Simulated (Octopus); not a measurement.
# InNH4 (SMILES [NH2][InH2]): a chain of runs, part 2 of 4

Octopus 16.4.

## 3. Energy and gradient at PZ81 LDA (scalar, in the pseudopotentials, hgh_lda potentials, box margin 4.5 angstrom, extra states 0, grid spacing 0.138 angstrom, mix field default) (run 5)

On the command line:

```sh
OMP_NUM_THREADS=1 octopus > gs.log
```

The log of the run:

```text
Version                : 16.4
************************** Calculation Mode **************************
Input: [CalculationMode = gs]
Input: [SpinComponents = unpolarized]
******************************* Space ********************************
Octopus will run in 3 dimension(s).
Octopus will treat the system as periodic in 0 dimension(s).
Input: [AllElectronType = no]
Input: [PseudopotentialSet = hgh_lda]
Reading Coordinates from Coordinates block
****************************** Species *******************************
  Species 'N'
    type             : pseudopotential
    file format      : HGH
    valence charge   : 5.0
    atomic number    :   7
    form on file     : kleinman-bylander
    lmax             : 1
    llocal           : -1
    projectors per l : 3
    total projectors : 6
    application form : kleinman-bylander
    orbitals         :  4
    bound orbitals   :  4
  Species 'In'
    type             : pseudopotential
    file format      : HGH
    valence charge   : 3.0
    atomic number    :  49
    form on file     : kleinman-bylander
    lmax             : 2
    llocal           : -1
    projectors per l : 3
    total projectors : 9
    application form : kleinman-bylander
    orbitals         :  4
    bound orbitals   :  4
  Species 'H'
    type             : pseudopotential
    file format      : HGH
    valence charge   : 1.0
    atomic number    :   1
    form on file     : kleinman-bylander
    lmax             :-1
    llocal           : -1
    projectors per l : 3
    total projectors : 0
    application form : local
    orbitals         :  1
    bound orbitals   :  1
***************************** Symmetries *****************************
Symmetry elements :
Symmetry group    : C1
Input: [CurvMethod = curv_affine]
Input: [DerivativesStencil = stencil_star]
Input: [SmearingFunction = semiconducting]
Input: [SymmetrizeDensity = no]
******************************* States *******************************
Total electronic charge  =       12.000
Number of states         =        6
States block-size        =        4
************************** Parallelization ***************************
Info: Octopus will run in *serial*
******************************** Grid ********************************
Simulation Box:
  Type = minimum
  Radius  [A] =   4.500
Main mesh:
  Spacing [A] = ( 0.138, 0.138, 0.138)    volume/point [A^3] =      0.00263
  # inner mesh =     305660
  # total mesh =     390616
  Grid Cutoff [eV] =  1974.533325    Grid Cutoff [Ry] =   145.125535
Input: [StatesPack = yes]
Input: [StatesOrthogonalization = cholesky_serial]
**************************** Theory Level ****************************
Input: [TheoryLevel = kohn_sham]
Exchange-correlation:
  Exchange
    Slater exchange (LDA)
  Correlation
    Perdew & Zunger (Modified) (LDA)
****************************** Hartree *******************************
Input: [DressedOrbitals = no]
The chosen Poisson solver is 'interpolating scaling functions'
Input: [FilterPotentials = filter_TS]
Info: Pseudopotential for N
  Radii for localized parts:
    local part     =  0.7 A
    non-local part =  0.8 A
    orbitals       =  4.2 A
Info: Pseudopotential for In
  Radii for localized parts:
    local part     =  1.3 A
    non-local part =  3.0 A
    orbitals       =  6.9 A
Info: Pseudopotential for H
  Radii for localized parts:
    local part     =  0.4 A
    non-local part =  0.0 A
    orbitals       =  4.6 A
Input: [RelativisticCorrection = non_relativistic]
Input: [DFTULevel = dft_u_none]
Input: [MagneticConstrain = 0]
****************** Approximate memory requirements *******************
Mesh
  global  :       3.0 MiB
  local   :      11.9 MiB
  total   :      14.9 MiB
States
  real    :      17.9 MiB (par_kpoints + par_states + par_domains)
  complex :      35.8 MiB (par_kpoints + par_states + par_domains)
Info: Generating external potential
      done.
Input: [InteractionTiming = timing_exact]
Info: Octopus initialization completed.
Info: Starting calculation mode.
Info: Allocating ground state wave-functions
      Block       1 contains       4 states:       1 -       4
      Block       2 contains       2 states:       5 -       6
Info: Ground-state allocation done.
**************************** Eigensolver *****************************
Input: [Eigensolver = cg]
Input: [Preconditioner = pre_filter]
Input: [PreconditionerFilterFactor = 0.5000]
Input: [SubspaceDiagonalization = standard]
Input: [MixField = potential] (what to mix during SCF cycles)
Input: [MixingScheme = broyden]
Info: Mixing uses    4 steps and restarts after   20 steps.
Input: [LCAOStart = lcao_states]
Input: [LCAOScaleFactor = 1.000]
Input: [LCAOMaximumOrbitalRadius = 10.58 A]
Info: Double-precision storage for     6 extra orbitals will be allocated.
Info: Unnormalized total charge =     11.996910
Info: Renormalized total charge =     12.000000
Info: Setting up Hamiltonian.
Info: Performing initial LCAO calculation with     12 orbitals.
Info: Getting Hamiltonian matrix elements.
Eigenvalues [eV]
 #st  Spin   Eigenvalue      Occupation
   1   --   -24.857006       2.000000
   2   --   -15.687080       2.000000
   3   --   -14.303816       2.000000
   4   --   -10.941704       2.000000
   5   --   -10.791739       2.000000
   6   --    -9.100955       2.000000
Info: Ground-state restart information will be written to 'restart/gs'.
Info: SCF using real wavefunctions.
Info: Starting SCF iteration.
*********************** SCF CYCLE ITER #    1 ************************
 etot  = -4.94173328E+02 abs_ev   =  6.23E+00 rel_ev   =  3.51E-02
 ediff =        1.82E+01 abs_dens =  3.81E+00 rel_dens =  3.18E-01
Converged eigenvectors: 0
#  State  Eigenvalue [eV]  Occupation    Error
      1      -25.624564    2.000000   ( 9.9E-02)
      2      -16.634978    2.000000   ( 1.2E-01)
      3      -14.737932    2.000000   ( 8.2E-02)
      4      -11.200508    2.000000   ( 6.3E-02)
      5      -11.052441    2.000000   ( 3.7E-02)
      6       -9.544427    2.000000   ( 5.5E-02)
                                                                     ^
*********************** SCF CYCLE ITER #    2 ************************
 etot  = -4.29599061E+02 abs_ev   =  3.20E+01 rel_ev   =  2.20E-01
 ediff =        2.37E+00 abs_dens =  1.12E+00 rel_dens =  9.35E-02
Converged eigenvectors: 0
#  State  Eigenvalue [eV]  Occupation    Error
      1      -21.647900    2.000000   ( 2.6E-02)
      2      -13.120415    2.000000   ( 2.8E-02)
      3      -12.343083    2.000000   ( 5.3E-02)
      4       -9.638189    2.000000   ( 2.5E-02)
      5       -8.881011    2.000000   ( 9.9E-03)
      6       -7.159328    2.000000   ( 4.1E-02)
                                                                     ^
[eigenvalue tables of the cycles between left out]
*********************** SCF CYCLE ITER #    3 ************************
 etot  = -3.77219106E+02 abs_ev   =  1.97E+01 rel_ev   =  1.56E-01
 ediff =        1.92E+00 abs_dens =  9.84E-01 rel_dens =  8.20E-02
*********************** SCF CYCLE ITER #    4 ************************
 etot  = -4.07261785E+02 abs_ev   =  1.06E+01 rel_ev   =  7.74E-02
 ediff =        1.10E+00 abs_dens =  5.83E-01 rel_dens =  4.86E-02
*********************** SCF CYCLE ITER #    5 ************************
 etot  = -3.91609678E+02 abs_ev   =  9.94E+00 rel_ev   =  7.86E-02
 ediff =        5.75E-01 abs_dens =  2.59E-01 rel_dens =  2.16E-02
*********************** SCF CYCLE ITER #    6 ************************
 etot  = -3.89077673E+02 abs_ev   =  5.10E-01 rel_ev   =  4.01E-03
 ediff =        9.30E-02 abs_dens =  9.18E-02 rel_dens =  7.65E-03
*********************** SCF CYCLE ITER #    7 ************************
 etot  = -3.88290082E+02 abs_ev   =  1.01E-01 rel_ev   =  7.96E-04
 ediff =        2.89E-02 abs_dens =  3.23E-02 rel_dens =  2.69E-03
*********************** SCF CYCLE ITER #    8 ************************
 etot  = -3.87870348E+02 abs_ev   =  4.11E-01 rel_ev   =  3.24E-03
 ediff =        1.54E-02 abs_dens =  1.60E-02 rel_dens =  1.34E-03
*********************** SCF CYCLE ITER #    9 ************************
 etot  = -3.89197087E+02 abs_ev   =  5.74E-01 rel_ev   =  4.51E-03
 ediff =        4.88E-02 abs_dens =  2.12E-02 rel_dens =  1.77E-03
*********************** SCF CYCLE ITER #   10 ************************
 etot  = -3.89373091E+02 abs_ev   =  7.66E-02 rel_ev   =  6.01E-04
 ediff =        6.47E-03 abs_dens =  7.06E-03 rel_dens =  5.88E-04
*********************** SCF CYCLE ITER #   11 ************************
 etot  = -3.88866099E+02 abs_ev   =  2.31E-01 rel_ev   =  1.82E-03
 ediff =        1.86E-02 abs_dens =  7.62E-03 rel_dens =  6.35E-04
*********************** SCF CYCLE ITER #   12 ************************
 etot  = -3.88667748E+02 abs_ev   =  4.50E-02 rel_ev   =  3.54E-04
 ediff =        7.29E-03 abs_dens =  4.22E-03 rel_dens =  3.51E-04
*********************** SCF CYCLE ITER #   13 ************************
 etot  = -3.88749675E+02 abs_ev   =  3.32E-02 rel_ev   =  2.61E-04
 ediff =        3.01E-03 abs_dens =  1.45E-03 rel_dens =  1.20E-04
*********************** SCF CYCLE ITER #   14 ************************
 etot  = -3.88822326E+02 abs_ev   =  2.16E-02 rel_ev   =  1.70E-04
 ediff =        2.67E-03 abs_dens =  1.56E-03 rel_dens =  1.30E-04
*********************** SCF CYCLE ITER #   15 ************************
 etot  = -3.88790271E+02 abs_ev   =  1.46E-02 rel_ev   =  1.15E-04
 ediff =        1.18E-03 abs_dens =  5.60E-04 rel_dens =  4.67E-05
*********************** SCF CYCLE ITER #   16 ************************
 etot  = -3.88761974E+02 abs_ev   =  8.94E-03 rel_ev   =  7.03E-05
 ediff =        1.04E-03 abs_dens =  5.63E-04 rel_dens =  4.69E-05
*********************** SCF CYCLE ITER #   17 ************************
 etot  = -3.88763870E+02 abs_ev   =  1.38E-03 rel_ev   =  1.09E-05
 ediff =        6.96E-05 abs_dens =  6.98E-05 rel_dens =  5.82E-06
*********************** SCF CYCLE ITER #   18 ************************
 etot  = -3.88769414E+02 abs_ev   =  1.89E-03 rel_ev   =  1.49E-05
 ediff =        2.04E-04 abs_dens =  1.22E-04 rel_dens =  1.02E-05
*********************** SCF CYCLE ITER #   19 ************************
 etot  = -3.88769862E+02 abs_ev   =  7.71E-05 rel_ev   =  6.07E-07
 ediff =        1.65E-05 abs_dens =  1.84E-05 rel_dens =  1.53E-06
*********************** SCF CYCLE ITER #   20 ************************
 etot  = -3.88769055E+02 abs_ev   =  3.09E-04 rel_ev   =  2.43E-06
 ediff =        2.97E-05 abs_dens =  1.46E-05 rel_dens =  1.22E-06
*********************** SCF CYCLE ITER #   21 ************************
 etot  = -3.88768453E+02 abs_ev   =  1.55E-04 rel_ev   =  1.22E-06
 ediff =        2.21E-05 abs_dens =  1.26E-05 rel_dens =  1.05E-06
*********************** SCF CYCLE ITER #   22 ************************
 etot  = -3.88768317E+02 abs_ev   =  1.69E-05 rel_ev   =  1.33E-07
 ediff =        5.00E-06 abs_dens =  3.45E-06 rel_dens =  2.87E-07
Converged eigenvectors: 0
#  State  Eigenvalue [eV]  Occupation    Error
      1      -19.915906    2.000000   ( 2.6E-07)
      2      -11.420184    2.000000   ( 9.4E-08)
      3      -10.957456    2.000000   ( 7.1E-08)
      4       -8.126498    2.000000   ( 1.9E-07)
      5       -7.298471    2.000000   ( 9.7E-08)
      6       -5.855350    2.000000   ( 9.1E-08)
                                                                     ^
*********************** SCF CYCLE ITER #   23 ************************
 etot  = -3.88768360E+02 abs_ev   =  2.00E-05 rel_ev   =  1.57E-07
 ediff =        1.60E-06 abs_dens =  8.64E-07 rel_dens =  7.20E-08
Converged eigenvectors: 0
#  State  Eigenvalue [eV]  Occupation    Error
      1      -19.915909    2.000000   ( 1.6E-07)
      2      -11.420186    2.000000   ( 8.2E-08)
      3      -10.957456    2.000000   ( 8.5E-08)
      4       -8.126499    2.000000   ( 1.4E-07)
      5       -7.298471    2.000000   ( 9.6E-08)
      6       -5.855353    2.000000   ( 5.2E-08)
                                                                     ^
Info: SCF converged in   23 iterations
** Warning:
**   Some of the states are not fully converged!
Info: Number of matrix-vector products:       2008
Octopus emitted 1 warning.
```

Wall time 39 s (1 thread of Arm Neoverse V1, shared host); peak memory 0.26 GiB.

Run 6 isn't shown in full; the table further down has it.

[end of part 2 of 4]
